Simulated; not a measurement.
# VWS3: the cost of one run

Program: an electronic-structure code. Level of theory: DFT PBE, scalar-relativistic, plane waves, PAW. These are calculated values, not measurements.

## 1. The system as given

Symmetry: Pm-3m, No. 221, cubic system. Conventional cell: a = 4.815 Å, b = 4.815 Å, c = 4.815 Å, α = 90.00°, β = 90.00°, γ = 90.00°. V (site symmetry m-3m) has 12 S at 3.40 Å in its first shell of neighbours. W (site symmetry m-3m) has 6 S at 2.41 Å in its first shell of neighbours. S (site symmetry 4/mmm) is surrounded by 2 W at 2.41 Å and 4 V at 3.40 Å.

As a file:

```cif
data_structure
_symmetry_space_group_name_H-M 'P 1'
_symmetry_Int_Tables_number 1
_cell_length_a 4.8152
_cell_length_b 4.8152
_cell_length_c 4.8152
_cell_angle_alpha 90.000
_cell_angle_beta 90.000
_cell_angle_gamma 90.000
_cell_volume 111.65
loop_
_atom_site_label
_atom_site_type_symbol
_atom_site_fract_x
_atom_site_fract_y
_atom_site_fract_z
_atom_site_occupancy
V1 V 0.00000 0.00000 0.00000 1
W1 W 0.50000 0.50000 0.50000 1
S1 S 0.00000 0.50000 0.50000 1
S2 S 0.50000 0.50000 0.00000 1
S3 S 0.50000 0.00000 0.50000 1
```

The cell is invented: species swapped into a database cell of Sc3AlC (Pm-3m, No. 221), with S on the Sc sites, V on the Al sites and W on the C sites. Lengths come from tabulated atomic sizes and are only a guess.

## 2. The guess as it stands, on a coarse mesh

Contents of input.yaml:

```yaml
crystal:
  lattice:
    - [4.81521546, 0.0, 0.0]
    - [0.0, 4.81521546, 0.0]
    - [0.0, 0.0, 4.81521546]
  atoms:
    - { symbol: V, position: [0.0, 0.0, 0.0], spin: 2.0 }
    - { symbol: W, position: [0.5, 0.5, 0.5] }
    - { symbol: S, position: [0.0, 0.5, 0.5] }
    - { symbol: S, position: [0.5, 0.5, 0.0] }
    - { symbol: S, position: [0.5, 0.0, 0.5] }
basis:
  ecutwfc: 420
kpoints:
  mp_grid: { grid: [4, 4, 4] }
hamiltonian:
  xc: pbe
scf:
  occupations: { method: gaussian, width: 0.1 }
  lower_state_search: "off"
output:
  forces: true
  stress: true
  eigenvalues: true
  populations: true
magnetization:
  spin_polarized: true
```

Started as:

```
> dft run input.yaml --threads 1 --pin off --max-ram 2560MiB --backend cpu --events-out ev --progress --plain --runs-dir out
```

Q: Estimate wall time and peak memory on 1 thread of Intel Xeon at 2.50GHz (Skylake/Cascade Lake), shared host.

About 25 s, with a peak of 0.45 GiB.
